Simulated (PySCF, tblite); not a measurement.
# C₇H₁₀Ge: geometry, infrared bands and NMR shifts

Aim: predict the infrared bands and NMR shifts of C₇H₁₀Ge (`CC#C[CH2][Ge@@H]1[CH]=C[CH2]1`).

Computed with tblite 0.8.0 and PySCF 2.14.0, with density-fitted response routines of our own, on a single molecule in the gas phase. Atoms are numbered from 0 throughout.

**1. The starting structure**

18 atoms, charge 0, multiplicity 1; geometry from: force field or distance geometry start.

Bonds of the start (Å): C0–C1 1.46, C1–C2 1.21, C2–C3 1.46, C3–Ge4 1.94, Ge4–C5 1.94, C5–C6 1.40, C6–C7 1.51, C7–Ge4 1.82, C0–H8 1.11, C0–H9 1.11, C0–H10 1.12, C3–H11 1.12, C3–H12 1.13, Ge4–H13 1.54, C5–H14 1.08, C6–H15 1.07, C7–H16 1.11, C7–H17 1.11.

**2. Relaxing the molecule with GFN2-xTB**

What the job is given:

```
{"job": {"kind": "relax", "xc": "GFN2-xTB", "basis": "xTB"}, "charge": 0, "multiplicity": 1}
C      3.074800     0.852200    -0.653800
C      2.015200     0.022200    -0.076600
C      1.164000    -0.673800     0.417300
C      0.097100    -1.493000     0.985100
Ge    -1.637200    -0.961700     0.295600
C     -1.551000    -0.403800    -1.564500
C     -1.722300     0.961300    -1.327900
C     -1.847000     0.841900     0.170000
H      3.763400     0.218800    -1.244100
H      3.625700     1.362100     0.160600
H      2.599700     1.613700    -1.316400
H      0.279000    -2.566800     0.738400
H      0.093500    -1.381200     2.106700
H     -2.895000    -1.776800     0.659200
H     -1.399200    -0.962700    -2.471100
H     -1.764500     1.817400    -1.973800
H     -1.041400     1.391600     0.690200
H     -2.863600     1.144700     0.506900
```

Command:

```
OMP_NUM_THREADS=1 python probes_run.py task.json out
```

One launch serves the whole session: the jobs run in the order shown.

Output:

```text
step      E/eV     max force
  0    -593.93955    5.354
  1    -594.46538    2.345
  2    -594.60045    1.189
  3    -594.71422    1.197
  4    -594.73563    3.650
  5    -594.84606    0.642
  6    -594.88376    0.774
  7    -594.92285    0.539
  8    -594.93321    0.313
  9    -594.94382    0.265
 10    -594.95128    0.349
 11    -594.95784    0.201
 12    -594.96229    0.155
 13    -594.96615    0.203
 14    -594.96921    0.221
 15    -594.97132    0.145
 16    -594.97291    0.120
 17    -594.97465    0.131
 18    -594.97676    0.188
 19    -594.97882    0.150
 20    -594.98012    0.120
 21    -594.98075    0.068
 22    -594.98115    0.051
 23    -594.98156    0.053
 24    -594.98198    0.069
 25    -594.98236    0.065
 26    -594.98267    0.043
 27    -594.98290    0.030
 28    -594.98310    0.039
 29    -594.98330    0.043
 30    -594.98356    0.047
 31    -594.98388    0.061
 32    -594.98426    0.059
 33    -594.98464    0.041
 34    -594.98500    0.049
 35    -594.98532    0.044
 36    -594.98557    0.040
 37    -594.98575    0.030
 38    -594.98590    0.032
 39    -594.98606    0.036
 40    -594.98622    0.039
 41    -594.98633    0.028
 42    -594.98639    0.021
 43    -594.98646    0.021
 44    -594.98657    0.037
 45    -594.98676    0.057
 46    -594.98699    0.057
 47    -594.98719    0.033
 48    -594.98734    0.035
 49    -594.98748    0.032
 50    -594.98765    0.049
 51    -594.98782    0.044
 52    -594.98794    0.026
 53    -594.98803    0.024
 54    -594.98811    0.028
 55    -594.98821    0.034
 56    -594.98832    0.031
 57    -594.98841    0.024
 58    -594.98851    0.032
 59    -594.98863    0.046
 60    -594.98882    0.060
 61    -594.98910    0.064
 62    -594.98940    0.051
 63    -594.98965    0.042
 64    -594.98990    0.043
 65    -594.99024    0.059
 66    -594.99074    0.085
 67    -594.99132    0.091
 68    -594.99176    0.065
 69    -594.99204    0.040
 70    -594.99223    0.035
 71    -594.99243    0.034
 72    -594.99263    0.035
 73    -594.99277    0.025
 74    -594.99289    0.025
 75    -594.99303    0.029
 76    -594.99321    0.035
 77    -594.99335    0.031
 78    -594.99343    0.025
 79    -594.99347    0.024
 80    -594.99351    0.021
 81    -594.99359    0.019
 82    -594.99363    0.016
 83    -594.99366    0.013
 84    -594.99367    0.010
 85    -594.99368    0.008
```

Relaxation path: (not every step is listed)

```csv
step,energy from step 0 (eV),largest force (eV/Å)
0,0.0000,5.3541
1,-0.5258,2.3447
2,-0.6609,1.1890
3,-0.7747,1.1970
4,-0.7961,3.6503
5,-0.9065,0.6417
6,-0.9442,0.7740
7,-0.9833,0.5387
8,-0.9937,0.3130
15,-1.0318,0.1453
22,-1.0416,0.0514
29,-1.0437,0.0430
36,-1.0460,0.0404
43,-1.0469,0.0206
50,-1.0481,0.0487
57,-1.0489,0.0242
64,-1.0503,0.0430
71,-1.0529,0.0337
78,-1.0539,0.0251
80,-1.0540,0.0206
81,-1.0540,0.0188
82,-1.0541,0.0161
83,-1.0541,0.0134
84,-1.0541,0.0104
85,-1.0541,0.0081
```

Close pairs (by a distance rule), those that changed most:

```csv
bond,before (Å),after (Å),change (Å)
Ge4–C7,1.820,2.017,+0.197
C3–Ge4,1.940,2.017,+0.077
C5–C6,1.396,1.333,-0.063
C3–H12,1.127,1.092,-0.035
C0–H10,1.116,1.090,-0.026
C3–H11,1.117,1.092,-0.025
Ge4–C5,1.944,1.968,+0.024
C7–H17,1.113,1.089,-0.024
```

The end geometry stands in the next job.

**3. Vibrational analysis with GFN2-xTB**

What the job is given:

```
{"job": {"kind": "ir", "xc": "GFN2-xTB", "basis": "xTB"}, "charge": 0, "multiplicity": 1}
C      3.204214     0.812370    -0.526834
C      2.138007    -0.017503    -0.006104
C      1.279454    -0.726611     0.440157
C      0.216433    -1.554516     0.949554
Ge    -1.573875    -0.956439     0.238609
C     -1.754329    -0.433141    -1.649903
C     -1.979249     0.846577    -1.353904
C     -1.954998     1.021632     0.137987
H      3.913671     0.201712    -1.085307
H      3.730816     1.305232     0.290500
H      2.794538     1.572552    -1.191888
H      0.379474    -2.594517     0.659366
H      0.187625    -1.503949     2.040133
H     -2.675323    -1.849529     0.831579
H     -1.706601    -0.862414    -2.637578
H     -2.155291     1.661630    -2.043811
H     -1.157794     1.686852     0.468926
H     -2.895531     1.396378     0.540221
```

Output:

```text
mode    cm-1     km/mol
  1     -25.6      0.00
  2      37.4      0.09
  3      41.4      0.07
  4     111.5      0.77
  5     126.9      1.49
  6     216.4      3.13
  7     232.2      5.77
  8     293.9      3.71
  9     297.4      0.26
 10     342.1     11.51
 11     433.9     16.77
 12     510.2     19.23
 13     532.8     19.94
 14     561.7     55.80
 15     619.3     79.02
 16     678.9    245.15
 17     706.4     56.65
 18     767.6     15.14
 19     789.9      1.79
 20     793.5      0.52
 21     880.0      3.32
 22     989.3     10.27
 23    1020.6     11.77
 24    1026.1      7.87
 25    1049.8      4.89
 26    1060.3      6.40
 27    1092.6      0.20
 28    1138.4      0.13
 29    1158.3      1.01
 30    1219.2     50.08
 31    1237.7      2.67
 32    1391.7      1.93
 33    1410.7      1.46
 34    1435.0      3.62
 35    1460.0      4.27
 36    1461.1      3.99
 37    1612.6     14.65
 38    1746.0    681.76
 39    2405.6      0.36
 40    2932.2     28.71
 41    2944.6     24.16
 42    2961.8     42.39
 43    2977.6     44.24
 44    2997.7     26.61
 45    2998.1     25.76
 46    3007.1     36.07
 47    3028.3     78.42
 48    3070.4     83.11
```

The strongest bands and the atoms that carry them (share of the mass-weighted mode):

```csv
cm⁻¹,km/mol,atoms
562,55.8,"C5 32 %, C7 31 %, Ge4 13 %"
619,79.0,"H13 34 %, C3 15 %"
679,245.2,"H13 35 %, H14 11 %, H16 10 %"
706,56.6,"H12 32 %, H11 31 %, C3 26 %"
1219,50.1,"C2 26 %, C1 25 %, C3 23 %, C0 12 %"
1746,681.8,H13 98 %
3028,78.4,H15 88 %
3070,83.1,H14 88 %
```

**4. Nuclear shieldings: PBE0/pcSseg-1**

The job, as its differences from that of step 3:

```diff
@@ -1,2 +1,2 @@
-{"job": {"kind": "ir", "xc": "GFN2-xTB", "basis": "xTB"}, "charge": 0, "multiplicity": 1}
+{"job": {"kind": "nmr", "xc": "PBE0", "basis": "pcSseg-1"}, "charge": 0, "multiplicity": 1}
 C      3.204214     0.812370    -0.526834
```

With the program's defaults for keys left out, this is: GIAO PBE0/pcSseg-1 NMR shielding, non-relativistic, gas phase.

Output:

```text
coarse grid: 68400 points
cycle   1  E = -2348.6953990965  dE =  3.268e-01  |g| = 9.797e-01  |ddm| = 4.415e+00
cycle   2  E = -2348.6392006424  dE =  5.620e-02  |g| = 1.064e+00  |ddm| = 1.554e+00
cycle   3  E = -2348.8035588690  dE = -1.644e-01  |g| = 1.190e-01  |ddm| = 9.574e-01
cycle   4  E = -2348.8058229190  dE = -2.264e-03  |g| = 6.945e-02  |ddm| = 1.662e-01
cycle   5  E = -2348.8069836961  dE = -1.161e-03  |g| = 2.155e-02  |ddm| = 6.579e-02
cycle   6  E = -2348.8070932148  dE = -1.095e-04  |g| = 4.927e-03  |ddm| = 2.049e-02
cycle   7  E = -2348.8070989929  dE = -5.778e-06  |g| = 1.207e-03  |ddm| = 5.393e-03
final grid: 145216 points
cycle   8  E = -2348.8071038224  dE =  3.353e-07  |g| = 1.739e-03  |ddm| = 3.598e-03
cycle   9  E = -2348.8071024467  dE =  1.376e-06  |g| = 2.950e-03  |ddm| = 3.752e-03
cycle  10  E = -2348.8071045176  dE = -2.071e-06  |g| = 3.926e-04  |ddm| = 2.386e-03
cycle  11  E = -2348.8071045549  dE = -3.730e-08  |g| = 6.784e-05  |ddm| = 3.469e-04
cycle  12  E = -2348.8071045559  dE = -1.070e-09  |g| = 2.273e-05  |ddm| = 7.836e-05
cycle  13  E = -2348.8071045561  dE = -1.155e-10  |g| = 1.720e-06  |ddm| = 1.768e-05
converged SCF energy = -2348.8071045561

GIAO shielding tensors (ppm)
atom      isotropic    diamagn.    paramagn.     s11        s22        s33       span
  0 C      181.893     253.300     -71.406    174.306    174.760    196.614     22.308
  1 C      104.578     268.100    -163.522     20.409     24.841    268.485    248.075
  2 C      105.872     261.462    -155.590     16.848     24.497    276.271    259.423
  3 C      177.179     256.006     -78.827    167.022    175.791    188.725     21.703
  4 Ge    1361.418    2753.919   -1392.501   1248.574   1389.812   1445.869    197.296
  5 C       41.358     258.313    -216.955    -60.429     46.503    138.001    198.431
  6 C       24.542     258.562    -234.020    -91.284     26.977    137.932    229.216
  7 C      158.026     251.264     -93.238    139.692    151.149    183.238     43.546
  8 H       29.738      27.171       2.567     24.486     27.828     36.901     12.414
  9 H       29.749      27.975       1.774     24.586     27.810     36.853     12.267
 10 H       29.731      32.381      -2.649     23.979     28.964     36.251     12.272
 11 H       29.521      29.362       0.159     23.745     28.240     36.579     12.834
 12 H       29.637      30.094      -0.457     24.031     28.306     36.574     12.543
 13 H       25.890      28.278      -2.388     19.680     21.243     36.749     17.069
 14 H       25.494      32.669      -7.175     24.222     25.282     26.979      2.757
 15 H       24.523      31.430      -6.907     23.367     23.958     26.244      2.877
 16 H       29.204      32.809      -3.605     25.181     28.383     34.049      8.868
 17 H       29.488      30.198      -0.710     26.033     26.548     35.884      9.851
```

Run time: 2.4 min. Hardware: 1 thread of Intel Xeon at 2.50GHz, shared host; peak memory 1 GiB.

The references, computed at this level on geometries of the same kind, shield at (ppm): ¹H TMS 31.72, ¹³C TMS 186.9, ⁷³Ge GeMe4 1331. Their shielding less the atom's gives the shift. The references are single molecules in the gas phase. Atoms listed in one row are averaged.

```csv
atoms,environment,σ (ppm),δ (ppm)
C6,alkene CH,24.5,162.4
C5,alkene CH,41.4,145.6
C1,alkyne carbon,104.6,82.3
C2,alkyne carbon,105.9,81.1
C7,allylic sp3 CH2 bonded to Ge,158.0,28.9
C3,propargylic sp3 CH2 bonded to Ge,177.2,9.7
C0,propargylic methyl carbon,181.9,5.0
H15,hydrogen on an alkene CH,24.52,7.19
H14,hydrogen on an alkene CH,25.49,6.22
H13,"hydrogen on a germanium bonded to 3 C, in a 4-membered ring",25.89,5.83
H16,hydrogen on an allylic sp3 CH2 bonded to Ge,29.20,2.51
H17,hydrogen on an allylic sp3 CH2 bonded to Ge,29.49,2.23
H11,hydrogen on a propargylic sp3 CH2 bonded to Ge,29.52,2.20
H12,hydrogen on a propargylic sp3 CH2 bonded to Ge,29.64,2.08
"H8, H9, H10",hydrogen on a propargylic methyl carbon,29.74,1.98
Ge4,"germanium bonded to 3 C, H, in a 4-membered ring",1361,-30
```

Charges from the same density, by scheme (e):

```csv
atoms,Mulliken,IAO,Hirshfeld,ESP fit
C0,-0.19,-0.43,-0.10,-0.53
C1,-0.30,-0.07,-0.06,0.06
C2,-0.02,-0.07,-0.08,-0.14
C3,-0.48,-0.51,-0.13,-0.42
Ge4,0.68,0.76,0.38,0.64
C5,-0.39,-0.40,-0.15,-0.52
C6,-0.08,-0.11,-0.04,0.12
C7,-0.44,-0.50,-0.16,-0.52
```

Mayer bond orders: C0–C1 1.23, C1–C2 2.57, C2–C3 1.12, C3–Ge4 0.90, Ge4–C5 0.93, C5–C6 1.78, C6–C7 0.98, C7–Ge4 0.94.

Ring of atoms Ge4, C5, C6, C7: NICS(0) 1.1, NICS(1) -2.2, NICS(1)zz 2.6 ppm (means of both faces).

The fields below are evaluated on a grid from the run's orbitals.

Frontier orbitals at PBE0/pcSseg-1, with the share of their density that lies nearest to each atom:

```csv
orbital,energy (eV),lies on
HOMO,-6.79,"C1, C2 about 31 % each; C3 9 %; Ge4 6 %"
LUMO,0.15,"C5, C6 about 30 % each; H15 9 %; H14 7 %"
```

ELF in a plane through or near 9 of the atoms.

Values, 10 rows by 14 columns:
```
0.00 0.00 0.00 0.00 0.00 0.00 0.00 0.00 0.00 0.00 0.00 0.00 0.00 0.00
0.00 0.00 0.00 0.00 0.00 0.00 0.02 0.02 0.00 0.00 0.00 0.00 0.00 0.00
0.00 0.00 0.00 0.00 0.00 0.03 0.38 0.40 0.03 0.45 0.97 0.06 0.00 0.00
0.00 0.00 0.00 0.04 0.43 0.59 0.65 0.17 0.37 0.75 1.00 0.76 0.00 0.00
0.00 0.00 0.02 0.07 0.67 0.69 0.67 0.45 0.62 0.51 0.38 0.05 0.00 0.00
0.00 0.01 0.29 0.47 0.93 0.68 0.42 0.02 0.14 0.14 0.06 0.00 0.00 0.00
0.00 0.01 0.10 0.67 0.96 0.04 0.01 0.10 0.62 0.37 0.45 0.02 0.00 0.00
0.00 0.00 0.01 0.84 0.99 0.11 0.00 0.05 0.76 1.00 0.41 0.00 0.00 0.00
0.00 0.00 0.00 0.00 0.00 0.00 0.00 0.00 0.26 0.85 0.06 0.00 0.00 0.00
0.00 0.00 0.00 0.00 0.00 0.00 0.00 0.00 0.00 0.00 0.00 0.00 0.00 0.00
```
The map spans 13.0 Å across and 10.4 Å up, centred on the molecule. Atoms in the plane (x, y in Å): C0 (-3.3, -0.7), C1 (-2.1, 0.3), C2 (-1.2, 1.0), C3 (-0.1, 2.0), Ge4 (1.6, 1.0), C6 (1.9, -1.5), H10 (-2.9, -1.7), H13 (2.8, 2.0), H15 (2.1, -2.5).

On the surface of density 0.002 e/bohr³ the electrostatic potential runs from -1.00 V near C1 to 0.91 V near Ge4.

**5. What came out**

| quantity | value |
| --- | --- |
| strongest single infrared mode (GFN2-xTB) | 1746 cm⁻¹, 682 km/mol |
| zero-point energy (GFN2-xTB) | 85.5 kcal/mol |
| ¹³C shifts against TMS (PBE0/pcSseg-1) | 162.4, 145.6, 82.3, 81.1, 28.9, 9.7, 5.0 ppm |
| ¹H shifts against TMS (PBE0/pcSseg-1, means over atoms taken as alike) | 7.19, 6.22, 5.83, 2.51, 2.23, 2.20, 2.08, 1.98 ppm |
| ⁷³Ge shifts against GeMe4 (PBE0/pcSseg-1) | -30 ppm |
| surface potential, least and greatest | -1.00 V and 0.91 V |

What this shows: The optimisation took 85 steps and gained 1.054 eV; among the close pairs (by a distance rule), Ge4–C7 changed most, from 1.820 to 2.017 Å. The lowest mode is imaginary (26i cm⁻¹), so the xTB geometry is not a minimum. The strongest single mode, at 1746 cm⁻¹, moves mainly H13. GFN2-xTB is a fitted tight-binding method: band positions and strengths are rough. Its intensities can rank the bands wrongly. Spin-orbit coupling is left out, which matters for shieldings and couplings at and beside the heavy atoms.
